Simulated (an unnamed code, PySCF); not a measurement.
**Er(CH3)3: plane waves, with and without spin–orbit coupling**

How do the frontier levels of Er(CH3)3 look with plane waves and spin–orbit coupling? The structure is generated, not taken from experiment.

Program: the unnamed code. Level of theory: DFT PBE, plane waves, PAW, molecule in a box with 9 Å of vacuum. These are calculated values, not measurements.

2 further runs of the same task are left out: 2 for a known fault of the program.

### 1 Starting geometry

13 atoms, charge 0, spin multiplicity 1.

Bond lengths: Er1–C2 2.347 Å, Er1–C6 2.347 Å, Er1–C10 2.347 Å, C2–H3 1.117 Å, C2–H4 1.116 Å, C2–H5 1.116 Å, C6–H7 1.117 Å, C6–H8 1.116 Å, C6–H9 1.116 Å, C10–H11 1.117 Å, C10–H12 1.116 Å, C10–H13 1.116 Å. Angles: C2–Er1–C6 106.5°, C2–Er1–C10 106.5°, C6–Er1–C10 106.5°, Er1–C2–H3 114.7°, Er1–C2–H4 110.3°, Er1–C2–H5 111.9°, H3–C2–H4 106.1°, H3–C2–H5 106.7°, H4–C2–H5 106.6°, Er1–C6–H7 114.7°, Er1–C6–H8 110.3°, Er1–C6–H9 111.9°, H7–C6–H8 106.1°, H7–C6–H9 106.7°, H8–C6–H9 106.6°, Er1–C10–H11 114.7°, Er1–C10–H12 110.3°, Er1–C10–H13 111.9° and more.

Coordinates:

```csv
atom,x (Å),y (Å),z (Å)
Er1,0.00000,0.00000,-0.86270
C2,2.17218,-0.00146,0.02707
H3,2.96791,0.33464,-0.68171
H4,2.23112,0.68438,0.90567
H5,2.47287,-1.01254,0.39031
C6,-1.08482,1.88189,0.02707
H7,-1.77377,2.40297,-0.68171
H8,-1.70825,1.59001,0.90567
H9,-0.35955,2.64783,0.39031
C10,-1.08735,-1.88043,0.02707
H11,-1.19415,-2.73761,-0.68171
H12,-0.52287,-2.27439,0.90567
H13,-2.11332,-1.63530,0.39031
```

Formal oxidation states: Er +3. Each metal's 11 4f electrons lie in its core potential, so multiplicities, spins and levels count the valence alone. In the runs below they are in the valence, and the state is a quartet. An earlier session relaxed this geometry at BP86, Er lcecp-1-SVP with ECP57, C def2-SVP, H def2-SVP (singlet, point group C3).

### 2 Scalar-relativistic

Contents of input.yaml:

```yaml
crystal:
  lattice:
    - [14.08, 0.0, 0.0]
    - [0.0, 14.39, 0.0]
    - [0.0, 0.0, 10.77]
  atoms:
    - { symbol: Er, position: [0.46969602, 0.50296108, 0.4178273], spin: 3.0 }
    - { symbol: C, position: [0.62397017, 0.50285962, 0.5004429] }
    - { symbol: H, position: [0.68048509, 0.52621682, 0.43463231] }
    - { symbol: H, position: [0.62815554, 0.5505205, 0.58202043] }
    - { symbol: H, position: [0.64532528, 0.43259694, 0.53416992] }
    - { symbol: C, position: [0.39264844, 0.63373871, 0.5004429] }
    - { symbol: H, position: [0.34371804, 0.66994997, 0.43463231] }
    - { symbol: H, position: [0.34837145, 0.61345518, 0.58202043] }
    - { symbol: H, position: [0.4441598, 0.68696664, 0.53416992] }
    - { symbol: C, position: [0.39246875, 0.37228492, 0.5004429] }
    - { symbol: H, position: [0.38488423, 0.31271716, 0.43463231] }
    - { symbol: H, position: [0.43256037, 0.34490757, 0.58202043] }
    - { symbol: H, position: [0.31960227, 0.38932036, 0.53416992] }
basis:
  ecutwfc: 420
  ecutrho_ratio: 4
kpoints:
  mp_grid: { grid: [1, 1, 1] }
hamiltonian:
  xc: pbe
scf:
  occupations: { method: gaussian, width: 0.01 }
output:
  forces: true
  eigenvalues: true
  populations: true
  hubbard: { sites: [{ species: Er, l: f }] }
magnetization:
  spin_polarized: true
```

Run with:

```sh
$ dft run input.yaml --threads 2 --pin off --max-ram 5120MiB --backend cpu --events-out ev --progress --plain --runs-dir out
```

Standard output:

```text
Warning: RAYON_NUM_THREADS=2 ignored (pool sized by the plan → 2); use --threads N
Er: projections on atomic orbitals take those of the free atom [Kr 4d10] 4f12 5s2 5p6 5d0 6s2, of charge +0.00 (hamiltonian.pseudopotentials.projection_atoms); the dataset's partial waves leave at most 1.3e-4 of an orbital's norm unspanned inside its sphere
Engine: dft, aarch64-unknown-linux-gnu
Pseudopotentials: kind: paw
Pseudopotential: Er, paw, valence charge 22, recommended cutoff 420 eV (normal), Er.paw
Pseudopotential: C, paw, valence charge 4, recommended cutoff 420 eV (normal), C.paw
Pseudopotential: H, paw, valence charge 1, recommended cutoff 420 eV (normal), H.paw
Functional definition: PBE
  parameter kappa = 0.804
  parameter beta = 0.06672455060314922
  exchange = pbe_x(kappa = kappa, mu = beta*pi^2/3)
  correlation = pbe_c(beta = beta)
Crystal: 13 atoms, lattice volume = 2182.123 Å³
Basis set: ecut = 420 eV, 42601 PW (Γ), exchange–correlation on 192×200×144 points (8 copies of the dense FFT grid, shifted against one another)
Bands: 36, of which v1, the nominal top of the filled ones, is band 22 counted from 1 (21 counted from 0)
Symmetry: 1 space group operations
Space group: P1 (ITA 1), of the structure as read, at distance tolerance 1.3e-4 Å
Magnetic group: BNS 1.1 (UNI 1), of the structure as read, at distance tolerance 1.3e-4 Å
k-points: 1
Non-local potential: Er, projectors of the file, l = 0: 3, l = 1: 2, l = 2: 2, l = 3: 3
Non-local potential: C, projectors of the file, l = 0: 2, l = 1: 2, l = 2: 1
Non-local potential: H, projectors of the file, l = 0: 2, l = 1: 1
PAW form: soft (Blöchl's): semilocal exchange-correlation on the pseudo side does not see the compensation charge
PAW one-centre angular grid: Er, 590 points (default); XC on 64 Gauss nodes
PAW one-centre angular grid: C, 110 points (default); XC on 64 Gauss nodes
PAW one-centre angular grid: H, 110 points (default); XC on 64 Gauss nodes
Initial density: superposition of atomic densities (neutral atoms: chi_scale 0, normalization atom)
Starting moments: Σ|m| = 3 μB on 1 of 13 sites
Initial wavefunctions: pseudopotential atomic-orbital guess
Functional: x = pbe(κ = 0.804, μ = 0.2195149727645171), c = pbe(β = 0.06672455060314922)
SCF iter   1: F=—  HF=-12994.788860 eV  |F-HF|=—  |Δ(HF+E_count)|=         —  Δρ=1.78e-2 (↑1.66e-2 ↓1.78e-2)  dr2=3.94e1  dr2_m=2.92e-1  M=3.000 μB ∫|m|=3.007 μB  β_m=0.30  ethr=3.10e-3  ⟨swp⟩=9.0  Hψ=413  notcnv=0  defer=8
Mixer restart at iter 1: flushing history
preconditioner: auto → Resta (q_TF=auto, 1.418 Å⁻¹)  ε∞=1.2  [insulator: Δε(μ)=0.246 eV  Ē_g=10.005 eV  σ=0.010 eV  W_gap=1.00  n_scr=104 (ndim 8)  ℏωp=4.3 eV  f_vac=0.836  D(μ)=0.00/eV (n_scr^D=0)  ε∞_Penn≈1.2  vacuum switching on, ρ_ref=7.3e-3 e/Å³]
spin=Collinear: Resta preconditioning applied to the charge; magnetization (m = ρ↑ − ρ↓) channel mixes plain (no charge-response kernel on spin).
SCF iter   2: F=—  HF=-12984.665987 eV  |F-HF|=—  |Δ(HF+E_count)|=    1.01e1  Δρ=7.44e-3 (↑7.44e-3 ↓7.09e-3)  dr2=4.87e0  dr2_m=5.09e-2  M=3.000 μB ∫|m|=3.009 μB  β_m=0.36  ethr=3.10e-3  ⟨swp⟩=5.0  Hψ=209  notcnv=0  defer=19
SCF iter   3: F=—  HF=-12983.287805 eV  |F-HF|=—  |Δ(HF+E_count)|=    1.38e0  Δρ=4.53e-3 (↑3.66e-3 ↓4.53e-3)  dr2=8.93e-1  dr2_m=2.79e-2  M=3.000 μB ∫|m|=3.018 μB  β_m=0.41  ethr=3.10e-3  ⟨swp⟩=5.5  Hψ=168  notcnv=0  defer=20
SCF iter   4: F=—  HF=-12983.140707 eV  |F-HF|=—  |Δ(HF+E_count)|=   1.47e-1  Δρ=1.67e-3 (↑1.64e-3 ↓1.67e-3)  dr2=1.66e-1  dr2_m=5.13e-3  M=3.000 μB ∫|m|=3.018 μB  β_m=0.44  ethr=2.08e-3  ⟨swp⟩=4.0  Hψ=153  notcnv=0  defer=18
SCF iter   5: F=—  HF=-12983.068417 eV  |F-HF|=—  |Δ(HF+E_count)|=         —  Δρ=2.59e-3 (↑2.44e-4 ↓2.59e-3)  dr2=2.42e-2  dr2_m=3.32e-2  M=3.000 μB ∫|m|=3.012 μB  β_m=1.00  ethr=3.87e-4  ⟨swp⟩=3.5  Hψ=146  notcnv=0  defer=21  κ⁻¹=9.5e-3(r=3)
SCF iter   6: F=—  HF=-12983.914652 eV  |F-HF|=—  |Δ(HF+E_count)|=         —  Δρ=2.84e-3 (↑3.09e-4 ↓2.84e-3)  dr2=4.61e-2  dr2_m=3.99e-2  M=3.000 μB ∫|m|=3.028 μB  β_m=1.00  ethr=1.16e-4  ⟨swp⟩=3.0  Hψ=126  notcnv=0  defer=21  κ⁻¹=9.5e-3(r=3)
SCF iter   7: F=—  HF=-12983.128600 eV  |F-HF|=—  |Δ(HF+E_count)|=   7.86e-1  Δρ=1.26e-3 (↑7.01e-4 ↓1.26e-3)  dr2=6.88e-2  dr2_m=3.16e-3  M=3.000 μB ∫|m|=3.030 μB  β_m=0.44  ethr=1.16e-4  ⟨swp⟩=3.5  Hψ=156  notcnv=0  defer=21
SCF iter   8: F=—  HF=-12983.116141 eV  |F-HF|=—  |Δ(HF+E_count)|=   1.25e-2  Δρ=2.59e-4 (↑1.39e-4 ↓2.59e-4)  dr2=7.87e-4  dr2_m=5.30e-4  M=3.000 μB ∫|m|=3.028 μB  β_m=0.44  ethr=1.16e-4  ⟨swp⟩=3.5  Hψ=132  notcnv=0  defer=21
SCF iter   9: F=—  HF=-12983.117779 eV  |F-HF|=—  |Δ(HF+E_count)|=   1.64e-3  Δρ=2.43e-4 (↑7.27e-5 ↓2.43e-4)  dr2=5.97e-4  dr2_m=4.42e-4  M=3.000 μB ∫|m|=3.028 μB  β_m=0.72  ethr=1.83e-6  ⟨swp⟩=3.0  Hψ=141  notcnv=0  defer=21
SCF iter  10: F=—  HF=-12983.121589 eV  |F-HF|=—  |Δ(HF+E_count)|=   3.81e-3  Δρ=1.22e-4 (↑5.23e-5 ↓1.22e-4)  dr2=3.83e-4  dr2_m=8.49e-5  M=3.000 μB ∫|m|=3.027 μB  β_m=0.76  ethr=1.39e-6  ⟨swp⟩=3.0  Hψ=136  notcnv=0  defer=21
SCF iter  11: F=—  HF=-12983.122455 eV  |F-HF|=—  |Δ(HF+E_count)|=   8.66e-4  Δρ=7.41e-5 (↑5.53e-5 ↓7.41e-5)  dr2=5.99e-4  dr2_m=8.56e-6  M=3.000 μB ∫|m|=3.026 μB  β_m=0.61  ethr=8.91e-7  ⟨swp⟩=4.0  Hψ=167  notcnv=0  defer=21
SCF iter  12: F=—  HF=-12983.122330 eV  |F-HF|=—  |Δ(HF+E_count)|=   1.25e-4  Δρ=2.07e-5 (↑1.51e-5 ↓2.07e-5)  dr2=1.85e-5  dr2_m=3.14e-6  M=3.000 μB ∫|m|=3.025 μB  β_m=0.67  ethr=8.91e-7  ⟨swp⟩=2.5  Hψ=131  notcnv=0  defer=21
SCF iter  13: F=—  HF=-12983.122332 eV  |F-HF|=—  |Δ(HF+E_count)|=   1.63e-6  Δρ=6.61e-6 (↑6.58e-6 ↓6.61e-6)  dr2=2.50e-6  dr2_m=3.81e-7  M=3.000 μB ∫|m|=3.025 μB  β_m=0.74  ethr=4.30e-8  ⟨swp⟩=2.5  Hψ=117  notcnv=0  defer=21
SCF iter  14: F=—  HF=-12983.122334 eV  |F-HF|=—  |Δ(HF+E_count)|=   1.67e-6  Δρ=4.27e-6 (↑2.68e-6 ↓4.27e-6)  dr2=7.02e-7  dr2_m=5.96e-8  M=3.000 μB ∫|m|=3.025 μB  β_m=0.77  ethr=5.81e-9  ⟨swp⟩=2.0  Hψ=113  notcnv=0  defer=21
SCF iter  15: F=—  HF=-12983.122334 eV  |F-HF|=—  |Δ(HF+E_count)|=   4.13e-7  Δρ=2.31e-6 (↑7.99e-7 ↓2.31e-6)  dr2=9.43e-8  dr2_m=2.56e-8  M=3.000 μB ∫|m|=3.025 μB  β_m=0.89  ethr=1.63e-9  ⟨swp⟩=2.0  Hψ=115  notcnv=0  defer=21
SCF iter  16: F=—  HF=-12983.122334 eV  |F-HF|=—  |Δ(HF+E_count)|=   4.72e-7  Δρ=3.43e-6 (↑1.55e-6 ↓3.43e-6)  dr2=5.22e-7  dr2_m=2.33e-8  M=3.000 μB ∫|m|=3.025 μB  β_m=0.74  ethr=2.19e-10  ⟨swp⟩=3.0  Hψ=144  notcnv=0  defer=21
SCF iter  17: F=—  HF=-12983.122334 eV  |F-HF|=—  |Δ(HF+E_count)|=   2.09e-8  Δρ=8.29e-7 (↑6.97e-7 ↓8.29e-7)  dr2=5.26e-8  dr2_m=2.73e-9  M=3.000 μB ∫|m|=3.025 μB  β_m=0.69  ethr=2.19e-10  ⟨swp⟩=3.0  Hψ=128  notcnv=0  defer=21
SCF iter  18: F=-12983.122334 eV  HF=-12983.122334 eV  |F-HF|=7.73e-8  |Δ(HF+E_count)|=   6.26e-9  Δρ=1.74e-6 (↑3.13e-7 ↓1.74e-6)  dr2=7.89e-8  dr2_m=1.47e-8  M=3.000 μB ∫|m|=3.025 μB  ethr=1.22e-10  ⟨swp⟩=24.5  Hψ=717  notcnv=0
SCF 1 converged in 18 iterations: F = -12983.122334 eV  dr2 = 7.89e-8
iteration 18: the least curvature of the free energy that was read at this close is 0.051 (0.061 in the run's own bands): over 0.05 by less than its residual of 0.008: no way was tried
SCF converged after 18 iterations
Magnetization: 3.0000 μB (23.0000 up, 20.0000 down)
Absolute magnetization: 3.0230 μB (∫|ρ↑−ρ↓|, with the PAW one-centre terms)
Spin contamination: 0.0027 ħ² per cell (⟨S²⟩ above its minimum at these occupations)
Per-site moments (μB) at R_I (Å): [(2.731212274662393, 0.9682823102183987), (0.010153869952804881, 0.46019813894357453), (-0.00034414452418804774, 0.4609169345232641), (0.0006090225389006356, 0.4604079760857109), (0.0002840698507845836, 0.46019813894357453), (0.010214792957473818, 0.46020167836755077), (-0.0003429312379132579, 0.4609181180932453), (0.0006124250303083709, 0.4604074428764139), (0.00028696454519732914, 0.46020167836755077), (0.010217893446938102, 0.46019748880705974), (-0.0003428521100118873, 0.4609179357984716), (0.0006124167776289866, 0.46040874602751386), (0.00028693463035280703, 0.46019748880705974)]
Free energy (F): -12983.122334 eV
Harris-Foulkes:  -12983.122334 eV  (|F-HF|=7.73e-8)
Internal energy: -12983.122334 eV  (E = F + TS)
E sigma→0 (E₀):  -12983.122334 eV
Fermi energy:    -4.271356 eV
--- Per-component energies (eV) ---
  E_band       = -557.931821
  E_kinetic    = 773.200764
  E_local      = -13626.402974  (includes V_loc(G=0)·N_el)
  E_nonlocal   = 755.219715
  E_hartree    = 6100.187928
  E_xc         = -421.157336
  E_vxc        = -511.494088  (∫ρ·V_xc dr)
  E_paw        = -7424.546923  (= ΣΔE_a)
  E_vpaw       = -148.843281  (= ΣTr[D̂ρ^β])
  E_aug_tail   = -0.011984  (compensation charges beyond the density's cutoff)
  E_ewald      = 860.388476
  E_smearing   = -0.000000  (= −TS)
  E_closure    = 0.000000  (closes the sum)
  Σ components = -12983.122334   (vs F -12983.122334, Δ=0.00e0)
--- Forces (eV/Å), atoms counted from 1 ---
  atom   1  Er    -0.00321918    -0.00007584     0.35931044
  atom   2  C      0.46547977     0.00743932     0.10403331
  atom   3  H     -0.28339607    -0.11284392     0.20680467
  atom   4  H     -0.08805559    -0.19431237    -0.28631389
  atom   5  H     -0.13617890     0.29704992    -0.14410055
  atom   6  C     -0.23807452     0.39914596     0.10427115
  atom   7  H      0.23985644    -0.18972619     0.20677324
  atom   8  H      0.21237066     0.02042671    -0.28659549
  atom   9  H     -0.18917341    -0.26677947    -0.14434340
  atom  10  C     -0.22568878    -0.40594488     0.10416695
  atom  11  H      0.04416874     0.30235661     0.20678244
  atom  12  H     -0.12405637     0.17351143    -0.28634787
  atom  13  H      0.32595948    -0.03022537    -0.14448735
  max |Σ_I F_I| component: 4.63e-5 eV/Å
--- Band table (eV) ---
  k-point 0 ↑: bands = ["-53.5168", "-27.6049", "-27.4412", "-27.4409", "-15.3078", "-15.1753", "-15.1730", "-8.4624", "-8.4611", "-8.4035", "-8.2521", "-8.2508", "-8.1548", "-7.4934", "-7.3681", "-7.3672", "-6.4841", "-6.4840", "-6.4744", "-6.4653", "-5.5158", "-4.7782", "-4.7768", "-1.7760", "-0.5014", "-0.5013", "-0.1436", "0.2758", "0.2784", "0.3975", "0.5157", "0.5522", "0.8162", "0.8261", "1.0270", "1.2157"]
  k-point 0 ↓: bands = ["-52.2967", "-26.8176", "-26.5339", "-26.5337", "-15.2579", "-15.1235", "-15.1210", "-8.4369", "-8.4355", "-8.3786", "-8.2253", "-8.2239", "-8.1269", "-5.5279", "-5.2235", "-5.2233", "-5.1386", "-5.0930", "-4.6818", "-4.6803", "-3.8624", "-3.8622", "-3.7861", "-1.6569", "-0.3380", "-0.3374", "-0.0892", "0.4699", "0.4749", "0.5323", "0.5700", "0.6303", "0.8293", "0.8539", "1.0449", "1.2239"]
--- Löwdin populations: 13 sites ---
  site symbol       q [e]    m [muB]
     0     Er     20.7521     2.7502
     1      C      4.8446     0.0774
     2      H      0.8153    -0.0020
     3      H      0.8055    -0.0002
     4      H      0.8087    -0.0009
     5      C      4.8433     0.0777
     6      H      0.8151    -0.0020
     7      H      0.8053    -0.0002
     8      H      0.8087    -0.0009
     9      C      4.8433     0.0777
    10      H      0.8151    -0.0020
    11      H      0.8055    -0.0002
    12      H      0.8085    -0.0009
  spilling = 0.009977 (of n_electrons = 43.000000)
--- Occupation matrices: 1 shell (Löwdin-built; ε = 2.00e-2, provisional) ---
  Er0 f_4F: site group C1 (1)
  Er0 f_4F up     Tr n = 6.9828  λ = 0.997 0.997 0.997 0.998 0.998 0.998 0.998  [7× z3 0.14 A(1.00)]
  Er0 f_4F dn     Tr n = 4.3266  λ = 0.075 0.128 0.129 0.999 0.999 0.999 0.999  [x(x2-3y2) 0.85 A(1.00) | 2× xz2 0.29 A(1.00) | 4× y(3x2-y2) 0.25 A(1.00)]
  Tr n, λ and their labels are of the run-group-symmetrised matrices; stabiliser: 1 of 2 elements of G0×{1,Θ} (closed), max defect 1.1e-15 at τ = 4.2e-3
```

Wall time 56 s (2 threads of Arm Neoverse V1, shared host); peak memory 1.5 GiB.

Levels from the highest filled one (eV). Filled: -0.85, -0.84, -0.54, -0.54, -0.46, -0.41, -0.10, -0.10, 0.00, 0.00. Empty: 0.82, 0.82, 0.89, 2.90, 3.02, 4.18, 4.18, 4.34.

The f shell of Er1 holds 11.31 electrons.

(Part 1 of 4 ends here.)
